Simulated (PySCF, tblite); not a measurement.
# ClGeHSe: diradical character, part 3 of 4

tblite 0.8.0 and PySCF 2.14.0. Atoms count from 0. Earlier steps stand in the parts before.

## (11) Diradical character: HSE06/def2-SVP, geometry of multiplicity 3

What the job is given:

```
{"job": {"kind": "bs", "xc": "HSE06", "basis": "def2-SVP", "rks": true, "grid": 1}, "charge": 0, "high_spin_multiplicity": 3}
Ge     0.757219     0.768478     0.312788
Cl     2.446642    -0.338429    -0.519753
Se    -1.272835    -0.345252     0.734182
H     -1.910557    -0.075252    -0.572925
```

Level: HSE06/def2-SVP high-spin, broken-symmetry and restricted single points, gas phase.

The program printed:

```text
high-spin state, multiplicity 3
final grid: 23536 points
cycle   1  E = -4937.9123550497  dE = -1.317e+00  |g| = 3.189e-01  |ddm| = 1.722e+00
cycle   2  E = -4937.8407655013  dE =  7.159e-02  |g| = 4.828e-01  |ddm| = 8.825e-01
cycle   3  E = -4937.9521844443  dE = -1.114e-01  |g| = 5.866e-02  |ddm| = 6.184e-01
cycle   4  E = -4937.9543074856  dE = -2.123e-03  |g| = 1.243e-02  |ddm| = 9.268e-02
cycle   5  E = -4937.9544246048  dE = -1.171e-04  |g| = 4.720e-03  |ddm| = 2.618e-02
cycle   6  E = -4937.9544355825  dE = -1.098e-05  |g| = 1.789e-03  |ddm| = 8.532e-03
cycle   7  E = -4937.9544377688  dE = -2.186e-06  |g| = 8.592e-04  |ddm| = 5.235e-03
cycle   8  E = -4937.9544389972  dE = -1.228e-06  |g| = 3.002e-04  |ddm| = 2.763e-03
cycle   9  E = -4937.9544389516  dE =  4.559e-08  |g| = 1.094e-04  |ddm| = 9.081e-04
cycle  10  E = -4937.9544389714  dE = -1.976e-08  |g| = 2.899e-05  |ddm| = 4.988e-04
cycle  11  E = -4937.9544389727  dE = -1.337e-09  |g| = 1.653e-05  |ddm| = 1.199e-04
converged SCF energy = -4937.9544389727

broken-symmetry state, M_S = 0, start: spins of the second site flipped
final grid: 23536 points
cycle   1  E = -4937.9927432072  dE = -5.109e-02  |g| = 8.504e-02  |ddm| = 9.403e-01
cycle   2  E = -4937.9918549986  dE =  8.882e-04  |g| = 1.203e-01  |ddm| = 3.574e-01
cycle   3  E = -4938.0019244425  dE = -1.007e-02  |g| = 1.838e-02  |ddm| = 2.006e-01
cycle   4  E = -4938.0029120705  dE = -9.876e-04  |g| = 1.107e-02  |ddm| = 8.852e-02
cycle   5  E = -4938.0036223342  dE = -7.103e-04  |g| = 7.324e-03  |ddm| = 9.169e-02
cycle   6  E = -4938.0041431954  dE = -5.209e-04  |g| = 4.521e-03  |ddm| = 1.162e-01
cycle   7  E = -4938.0042843129  dE = -1.411e-04  |g| = 2.316e-03  |ddm| = 7.252e-02
cycle   8  E = -4938.0043036753  dE = -1.936e-05  |g| = 4.963e-04  |ddm| = 2.801e-02
cycle   9  E = -4938.0043043888  dE = -7.135e-07  |g| = 1.527e-04  |ddm| = 6.059e-03
cycle  10  E = -4938.0043044103  dE = -2.152e-08  |g| = 5.167e-05  |ddm| = 1.387e-03
cycle  11  E = -4938.0043044130  dE = -2.610e-09  |g| = 2.079e-05  |ddm| = 2.536e-04
converged SCF energy = -4938.0043044130

<S^2> high spin = 2.0062, broken symmetry = 0.0000
E(HS) - E(BS) = 10944.20 cm-1
J_noodleman = -10944.20 cm-1
J_unprojected = -5472.10 cm-1
J_yamaguchi = -5455.07 cm-1

restricted closed-shell singlet
final grid: 23536 points
cycle   1  E = -4937.9898859346  dE =  4.880e-03  |g| = 2.116e-01  |ddm| = 5.640e-01
cycle   2  E = -4937.9724761730  dE =  1.741e-02  |g| = 3.260e-01  |ddm| = 7.467e-01
cycle   3  E = -4938.0042080011  dE = -3.173e-02  |g| = 1.993e-02  |ddm| = 4.428e-01
cycle   4  E = -4938.0042926938  dE = -8.469e-05  |g| = 6.616e-03  |ddm| = 3.219e-02
cycle   5  E = -4938.0043026774  dE = -9.984e-06  |g| = 2.331e-03  |ddm| = 1.192e-02
cycle   6  E = -4938.0043043361  dE = -1.659e-06  |g| = 4.881e-04  |ddm| = 4.024e-03
cycle   7  E = -4938.0043044122  dE = -7.608e-08  |g| = 5.857e-05  |ddm| = 8.033e-04
cycle   8  E = -4938.0043044134  dE = -1.143e-09  |g| = 1.730e-05  |ddm| = 1.068e-04
converged SCF energy = -4938.0043044134
```

It took 14 s on 1 thread of AMD EPYC 7R43, shared host; peak memory 0.41 GiB.

The broken-symmetry state collapsed to a closed shell, so its J has no meaning.

In short:

```tsv
quantity	value
closed shell less high spin	-31.3 kcal/mol
```

## (12) Diradical character: CASSCF and SC-NEVPT2/def2-SVP (2,2), other SCF options, geometry of multiplicity 3

What the job is given:

```
{"job": {"kind": "cas", "basis": "def2-SVP", "active": "magnetic", "scf": {"max_cycle": 67}, "max_cycle": 30}, "charge": 0, "high_spin_multiplicity": 3}
Ge     1.430917     1.452193     0.591075
Cl     4.623419    -0.639529    -0.982177
Se    -2.405276    -0.652423     1.387384
H     -3.610380    -0.142204    -1.082656
```

With the program's defaults for keys left out, this is: CASSCF and SC-NEVPT2/def2-SVP spin states, gas phase.

The program printed:

```text
start orbitals: natural orbitals of the high-spin HF determinant (converged)
active space: 2 electrons in 2 orbitals, 41 closed; orbitals optimised for multiplicities 3 1
macro   0  E = -4934.1812713772  dE =  0.000e+00  |g| = 2.387e-01
macro   1  E = -4934.1940358262  dE = -1.276e-02  |g| = 2.783e-01
macro   2  E = -4934.2059400009  dE = -1.190e-02  |g| = 1.563e-01
macro   3  E = -4934.2081430184  dE = -2.203e-03  |g| = 4.138e-02
macro   4  E = -4934.2085384182  dE = -3.954e-04  |g| = 1.969e-02
macro   5  E = -4934.2090081415  dE = -4.697e-04  |g| = 2.710e-02
macro   6  E = -4934.2099525036  dE = -9.444e-04  |g| = 3.586e-02
macro   7  E = -4934.1677043876  step rejected
macro   8  E = -4934.2116334322  dE = -1.681e-03  |g| = 1.007e-01
macro   9  E = -4934.1309370104  step rejected
macro  10  E = -4934.2104360548  step rejected
macro  11  E = -4934.2119447748  dE = -3.113e-04  |g| = 1.240e-01
macro  12  E = -4934.2135388231  dE = -1.594e-03  |g| = 1.657e-01
macro  13  E = -4934.2175320836  dE = -3.993e-03  |g| = 1.536e-01
macro  14  E = -4934.2214670255  dE = -3.935e-03  |g| = 1.352e-01
macro  15  E = -4934.2234532529  dE = -1.986e-03  |g| = 6.038e-02
macro  16  E = -4934.2246562485  dE = -1.203e-03  |g| = 5.255e-02
macro  17  E = -4934.2254735241  dE = -8.173e-04  |g| = 4.393e-02
macro  18  E = -4934.2261612422  dE = -6.877e-04  |g| = 3.512e-02
macro  19  E = -4934.2270722625  dE = -9.110e-04  |g| = 3.717e-02
macro  20  E = -4934.2282842317  dE = -1.212e-03  |g| = 3.743e-02
macro  21  E = -4934.2291732102  dE = -8.890e-04  |g| = 4.850e-02
macro  22  E = -4934.2297065985  dE = -5.334e-04  |g| = 1.640e-02
macro  23  E = -4934.2298353220  dE = -1.287e-04  |g| = 8.283e-03
macro  24  E = -4934.2299385260  dE = -1.032e-04  |g| = 7.486e-03
macro  25  E = -4934.2300008797  dE = -6.235e-05  |g| = 8.306e-03
macro  26  E = -4934.2301103604  dE = -1.095e-04  |g| = 9.580e-03
macro  27  E = -4934.2302836412  dE = -1.733e-04  |g| = 1.270e-02
macro  28  E = -4934.2306888936  dE = -4.053e-04  |g| = 2.193e-02
macro  29  E = -4934.2311971277  dE = -5.082e-04  |g| = 3.684e-02
macro  30  E = -4934.2317191880  dE = -5.221e-04  |g| = 3.675e-02
CASSCF not converged, mean energy = -4934.2317191880
2S+1 = 3  root 0  E(CAS) = -4934.22508978  E(NEVPT2) = -4934.81119436  occupations 1.000 1.000
2S+1 = 1  root 0  E(CAS) = -4934.23834859  E(NEVPT2) = -4934.82524488  occupations 1.410 0.590
2S+1 = 1  root 1  E(CAS) = -4933.90057347  E(NEVPT2) = -4934.60953217  occupations 1.834 0.166
2S+1 = 1  root 2  E(CAS) = -4933.86522258  E(NEVPT2) = -4934.61299464  occupations 1.886 0.114
```

It took 6 s on 1 thread of AMD EPYC 7R43, shared host; peak memory 0.43 GiB.

**Diagnosis.** The input is at fault (coordinates in bohr read as angstrom), so numbers printed on the way are no properties; the log names what stopped the run.

## (13) Diradical character: CASSCF and SC-NEVPT2/def2-SVP (2,2), geometry of multiplicity 1

What the job is given:

```
{"job": {"kind": "cas", "basis": "def2-SVP", "active": "magnetic"}, "charge": 0, "high_spin_multiplicity": 3}
Ge     0.893539     0.598729     0.969322
Cl     1.714077    -0.715976    -0.601327
Se    -1.402518     0.515016     0.363250
H     -1.184630    -0.388225    -0.776953
```

Method: CASSCF and SC-NEVPT2/def2-SVP spin states, gas phase.

The program printed:

```text
start orbitals: natural orbitals of the high-spin HF determinant (converged)
active space: 2 electrons in 2 orbitals, 41 closed; orbitals optimised for multiplicities 3 1
macro   0  E = -4934.6166057634  dE =  0.000e+00  |g| = 1.046e-01
macro   1  E = -4934.6187450938  dE = -2.139e-03  |g| = 3.883e-02
macro   2  E = -4934.6192307364  dE = -4.856e-04  |g| = 2.289e-02
macro   3  E = -4934.6193029840  dE = -7.225e-05  |g| = 9.762e-03
macro   4  E = -4934.6193234059  dE = -2.042e-05  |g| = 3.093e-03
macro   5  E = -4934.6193261784  dE = -2.772e-06  |g| = 1.633e-03
macro   6  E = -4934.6193267358  dE = -5.575e-07  |g| = 5.950e-04
macro   7  E = -4934.6193268057  dE = -6.991e-08  |g| = 2.689e-04
CASSCF converged, mean energy = -4934.6193268057
2S+1 = 3  root 0  E(CAS) = -4934.57710998  E(NEVPT2) = -4935.13508650  occupations 1.000 1.000
2S+1 = 1  root 0  E(CAS) = -4934.66154363  E(NEVPT2) = -4935.22791794  occupations 1.951 0.049
2S+1 = 1  root 1  E(CAS) = -4934.47429180  E(NEVPT2) = -4935.08378552  occupations 1.001 0.999
2S+1 = 1  root 2  E(CAS) = -4934.33016504  E(NEVPT2) = -4934.93351454  occupations 1.951 0.049
D(spin-spin) = -0.1876 cm-1, E/D = 0.153
D(spin-orbit) = -1.2666 cm-1, D(total) = -1.1299 cm-1, E/D = 0.070
```

Run time: 3.5 s. Hardware: 1 thread of AMD EPYC 7R43, shared host; peak memory 0.43 GiB.

From this job:

```tsv
quantity	value
low less high spin (NEVPT2)	-58.3 kcal/mol
diradical index y0	0.05
zero-field D	-1.130 cm⁻¹
```

## (14) Diradical character: CASSCF and SC-NEVPT2/def2-SVP (2,2), geometry of multiplicity 1

What the job is given:

```
{"job": {"kind": "cas", "basis": "def2-SVP", "active": "natural", "max": 4, "thr": 0.006, "orbitals": "high"}, "charge": 0, "high_spin_multiplicity": 3}
Ge     0.893539     0.598729     0.969322
Cl     1.714077    -0.715976    -0.601327
Se    -1.402518     0.515016     0.363250
H     -1.184630    -0.388225    -0.776953
```

Method: CASSCF and SC-NEVPT2/def2-SVP spin states, gas phase.

The program printed:

```text
start orbitals: natural orbitals of the high-spin HF determinant (converged)
active space: 2 electrons in 2 orbitals, 41 closed; orbitals optimised for multiplicities 3
macro   0  E = -4934.5792393347  dE =  0.000e+00  |g| = 1.978e-02
macro   1  E = -4934.5794559375  dE = -2.166e-04  |g| = 1.114e-02
macro   2  E = -4934.5796087965  dE = -1.529e-04  |g| = 8.657e-03
macro   3  E = -4934.5796349226  dE = -2.613e-05  |g| = 5.254e-03
macro   4  E = -4934.5796445212  dE = -9.599e-06  |g| = 2.867e-03
macro   5  E = -4934.5796453730  dE = -8.518e-07  |g| = 1.379e-03
macro   6  E = -4934.5796455583  dE = -1.853e-07  |g| = 3.087e-04
macro   7  E = -4934.5796455803  dE = -2.203e-08  |g| = 6.566e-05
CASSCF converged, mean energy = -4934.5796455803
2S+1 = 3  root 0  E(CAS) = -4934.57964558  E(NEVPT2) = -4935.13587820  occupations 1.000 1.000
2S+1 = 1  root 0  E(CAS) = -4934.65309751  E(NEVPT2) = -4935.22296266  occupations 1.952 0.048
2S+1 = 1  root 1  E(CAS) = -4934.48483688  E(NEVPT2) = -4935.08578899  occupations 1.001 0.999
2S+1 = 1  root 2  E(CAS) = -4934.34178506  E(NEVPT2) = -4934.93706451  occupations 1.952 0.048
D(spin-spin) = -0.1764 cm-1, E/D = 0.204
D(spin-orbit) = -2.0649 cm-1, D(total) = -1.9228 cm-1, E/D = 0.037
```

Wall time 2.1 s (1 thread of AMD EPYC 7R43, shared host); peak memory 0.43 GiB.

J and the spin gap of this run are not to be taken as properties: the orbitals were optimised for multiplicity 3 alone, so the other state lies too high.

## (15) Diradical character: HF/def2-SVP, geometry of multiplicity 1

What the job is given:

```
{"job": {"kind": "bs", "xc": "HF", "basis": "def2-SVP", "rks": true, "grid": 1}, "charge": 0, "high_spin_multiplicity": 3}
Ge     0.893539     0.598729     0.969322
Cl     1.714077    -0.715976    -0.601327
Se    -1.402518     0.515016     0.363250
H     -1.184630    -0.388225    -0.776953
```

Level: HF/def2-SVP high-spin, broken-symmetry and restricted single points, gas phase.

The program printed:

```text
high-spin state, multiplicity 3
final grid: 43232 points
cycle   1  E = -4934.5210997722  dE = -1.484e+00  |g| = 2.550e-01  |ddm| = 1.713e+00
cycle   2  E = -4934.5690460748  dE = -4.795e-02  |g| = 1.423e-01  |ddm| = 5.210e-01
cycle   3  E = -4934.5796869053  dE = -1.064e-02  |g| = 3.897e-02  |ddm| = 1.690e-01
cycle   4  E = -4934.5822571638  dE = -2.570e-03  |g| = 1.659e-02  |ddm| = 1.009e-01
cycle   5  E = -4934.5829717943  dE = -7.146e-04  |g| = 7.964e-03  |ddm| = 5.729e-02
cycle   6  E = -4934.5832235234  dE = -2.517e-04  |g| = 4.612e-03  |ddm| = 3.613e-02
cycle   7  E = -4934.5833450762  dE = -1.216e-04  |g| = 2.600e-03  |ddm| = 3.102e-02
cycle   8  E = -4934.5833841352  dE = -3.906e-05  |g| = 1.425e-03  |ddm| = 1.970e-02
cycle   9  E = -4934.5833955837  dE = -1.145e-05  |g| = 6.600e-04  |ddm| = 1.225e-02
cycle  10  E = -4934.5833975053  dE = -1.922e-06  |g| = 3.355e-04  |ddm| = 4.557e-03
cycle  11  E = -4934.5833979840  dE = -4.788e-07  |g| = 1.629e-04  |ddm| = 2.084e-03
cycle  12  E = -4934.5833981014  dE = -1.174e-07  |g| = 7.848e-05  |ddm| = 1.022e-03
cycle  13  E = -4934.5833981251  dE = -2.369e-08  |g| = 3.094e-05  |ddm| = 4.686e-04
cycle  14  E = -4934.5833981276  dE = -2.445e-09  |g| = 1.327e-05  |ddm| = 1.301e-04
converged SCF energy = -4934.5833981276

broken-symmetry state, M_S = 0, start: spins of the second site flipped
final grid: 23536 points
cycle   1  E = -4934.6170298549  dE = -5.460e-02  |g| = 7.058e-02  |ddm| = 4.156e-01
cycle   2  E = -4934.6351243250  dE = -1.809e-02  |g| = 4.492e-02  |ddm| = 2.297e-01
cycle   3  E = -4934.6470286239  dE = -1.190e-02  |g| = 2.685e-02  |ddm| = 2.629e-01
cycle   4  E = -4934.6502211790  dE = -3.193e-03  |g| = 1.933e-02  |ddm| = 1.198e-01
cycle   5  E = -4934.6533566388  dE = -3.135e-03  |g| = 1.017e-02  |ddm| = 1.917e-01
cycle   6  E = -4934.6544799190  dE = -1.123e-03  |g| = 5.866e-03  |ddm| = 1.311e-01
cycle   7  E = -4934.6549441338  dE = -4.642e-04  |g| = 3.142e-03  |ddm| = 9.826e-02
cycle   8  E = -4934.6551270030  dE = -1.829e-04  |g| = 1.588e-03  |ddm| = 7.477e-02
cycle   9  E = -4934.6551817998  dE = -5.480e-05  |g| = 6.294e-04  |ddm| = 5.379e-02
cycle  10  E = -4934.6551866018  dE = -4.802e-06  |g| = 2.441e-04  |ddm| = 1.820e-02
cycle  11  E = -4934.6551867983  dE = -1.965e-07  |g| = 8.918e-05  |ddm| = 3.334e-03
cycle  12  E = -4934.6551868229  dE = -2.457e-08  |g| = 4.919e-05  |ddm| = 1.449e-03
cycle  13  E = -4934.6551868329  dE = -1.003e-08  |g| = 2.465e-05  |ddm| = 2.585e-04
cycle  14  E = -4934.6551868359  dE = -2.969e-09  |g| = 1.024e-05  |ddm| = 2.562e-04
converged SCF energy = -4934.6551868359

<S^2> high spin = 2.0157, broken symmetry = 0.0000
E(HS) - E(BS) = 15755.80 cm-1
J_noodleman = -15755.80 cm-1
J_unprojected = -7877.90 cm-1
J_yamaguchi = -7816.36 cm-1

restricted closed-shell singlet
final grid: 23536 points
cycle   1  E = -4934.6539372946  dE = -6.774e-03  |g| = 4.035e-02  |ddm| = 2.374e-01
cycle   2  E = -4934.6548646662  dE = -9.274e-04  |g| = 1.933e-02  |ddm| = 7.827e-02
cycle   3  E = -4934.6550672154  dE = -2.025e-04  |g| = 8.901e-03  |ddm| = 2.754e-02
cycle   4  E = -4934.6551773784  dE = -1.102e-04  |g| = 2.380e-03  |ddm| = 3.296e-02
cycle   5  E = -4934.6551854460  dE = -8.068e-06  |g| = 9.618e-04  |ddm| = 8.916e-03
cycle   6  E = -4934.6551867369  dE = -1.291e-06  |g| = 2.636e-04  |ddm| = 4.435e-03
cycle   7  E = -4934.6551868242  dE = -8.728e-08  |g| = 1.087e-04  |ddm| = 1.062e-03
cycle   8  E = -4934.6551868358  dE = -1.159e-08  |g| = 2.308e-05  |ddm| = 4.027e-04
cycle   9  E = -4934.6551868364  dE = -5.712e-10  |g| = 6.461e-06  |ddm| = 8.268e-05
converged SCF energy = -4934.6551868364
```

Wall time 1.8 s (1 thread of AMD EPYC 7R43, shared host); peak memory 0.43 GiB.

The broken-symmetry state collapsed to a closed shell, so its J has no meaning.

In short:

```tsv
quantity	value
closed shell less high spin	-45.0 kcal/mol
```

## (16) Diradical character: B3LYP/def2-SVP, geometry of multiplicity 1

What the job is given:

```
{"job": {"kind": "bs", "xc": "B3LYP", "basis": "def2-SVP", "rks": true, "grid": 1}, "charge": 0, "high_spin_multiplicity": 3}
Ge     0.893539     0.598729     0.969322
Cl     1.714077    -0.715976    -0.601327
Se    -1.402518     0.515016     0.363250
H     -1.184630    -0.388225    -0.776953
```

With the program's defaults for keys left out, this is: B3LYP/def2-SVP high-spin, broken-symmetry and restricted single points, gas phase.

The program printed:

```text
high-spin state, multiplicity 3
final grid: 23536 points
cycle   1  E = -4938.7203900804  dE = -2.856e-02  |g| = 1.489e-01  |ddm| = 5.079e-01
cycle   2  E = -4938.7208261425  dE = -4.361e-04  |g| = 1.289e-01  |ddm| = 1.997e-01
cycle   3  E = -4938.7258163646  dE = -4.990e-03  |g| = 2.526e-02  |ddm| = 1.452e-01
cycle   4  E = -4938.7262188422  dE = -4.025e-04  |g| = 4.851e-03  |ddm| = 3.509e-02
cycle   5  E = -4938.7262577923  dE = -3.895e-05  |g| = 2.722e-03  |ddm| = 1.880e-02
cycle   6  E = -4938.7262695788  dE = -1.179e-05  |g| = 1.084e-03  |ddm| = 1.226e-02
cycle   7  E = -4938.7262708018  dE = -1.223e-06  |g| = 4.811e-04  |ddm| = 2.866e-03
cycle   8  E = -4938.7262711076  dE = -3.059e-07  |g| = 1.461e-04  |ddm| = 1.951e-03
cycle   9  E = -4938.7262711319  dE = -2.423e-08  |g| = 3.617e-05  |ddm| = 4.207e-04
cycle  10  E = -4938.7262711338  dE = -1.962e-09  |g| = 1.964e-05  |ddm| = 1.441e-04
converged SCF energy = -4938.7262711338

broken-symmetry state, M_S = 0, start: spins of the second site flipped
final grid: 23536 points
cycle   1  E = -4938.8096750947  dE = -9.305e-02  |g| = 7.386e-02  |ddm| = 9.672e-01
cycle   2  E = -4938.8134337961  dE = -3.759e-03  |g| = 1.093e-01  |ddm| = 3.512e-01
cycle   3  E = -4938.8221834294  dE = -8.750e-03  |g| = 2.080e-02  |ddm| = 1.701e-01
cycle   4  E = -4938.8237217392  dE = -1.538e-03  |g| = 1.197e-02  |ddm| = 1.025e-01
cycle   5  E = -4938.8243187042  dE = -5.970e-04  |g| = 6.353e-03  |ddm| = 7.935e-02
cycle   6  E = -4938.8244450786  dE = -1.264e-04  |g| = 3.552e-03  |ddm| = 4.843e-02
cycle   7  E = -4938.8244553615  dE = -1.028e-05  |g| = 7.473e-04  |ddm| = 8.579e-03
cycle   8  E = -4938.8244556527  dE = -2.912e-07  |g| = 1.260e-04  |ddm| = 1.341e-03
cycle   9  E = -4938.8244556716  dE = -1.885e-08  |g| = 4.194e-05  |ddm| = 3.462e-04
cycle  10  E = -4938.8244556731  dE = -1.484e-09  |g| = 1.215e-05  |ddm| = 7.386e-05
converged SCF energy = -4938.8244556731

<S^2> high spin = 2.0041, broken symmetry = 0.0000
E(HS) - E(BS) = 21549.02 cm-1
J_noodleman = -21549.02 cm-1
J_unprojected = -10774.51 cm-1
J_yamaguchi = -10752.62 cm-1

restricted closed-shell singlet
final grid: 23536 points
cycle   1  E = -4938.8076975261  dE =  8.413e-03  |g| = 2.205e-01  |ddm| = 5.177e-01
cycle   2  E = -4938.7823268379  dE =  2.537e-02  |g| = 3.650e-01  |ddm| = 8.191e-01
cycle   3  E = -4938.8243300290  dE = -4.200e-02  |g| = 2.004e-02  |ddm| = 4.919e-01
cycle   4  E = -4938.8244494475  dE = -1.194e-04  |g| = 4.868e-03  |ddm| = 3.238e-02
cycle   5  E = -4938.8244553343  dE = -5.887e-06  |g| = 1.379e-03  |ddm| = 5.889e-03
cycle   6  E = -4938.8244556287  dE = -2.944e-07  |g| = 3.789e-04  |ddm| = 1.724e-03
cycle   7  E = -4938.8244556675  dE = -3.882e-08  |g| = 1.246e-04  |ddm| = 6.647e-04
cycle   8  E = -4938.8244556731  dE = -5.610e-09  |g| = 1.367e-05  |ddm| = 2.260e-04
converged SCF energy = -4938.8244556731
```

Run time: 4.8 s. Hardware: 1 thread of AMD EPYC 7R43, shared host; peak memory 0.43 GiB.

The broken-symmetry state collapsed to a closed shell, so its J has no meaning.

From this job:

```tsv
quantity	value
closed shell less high spin	-61.6 kcal/mol
```

(Part 3 of 4 ends here.)
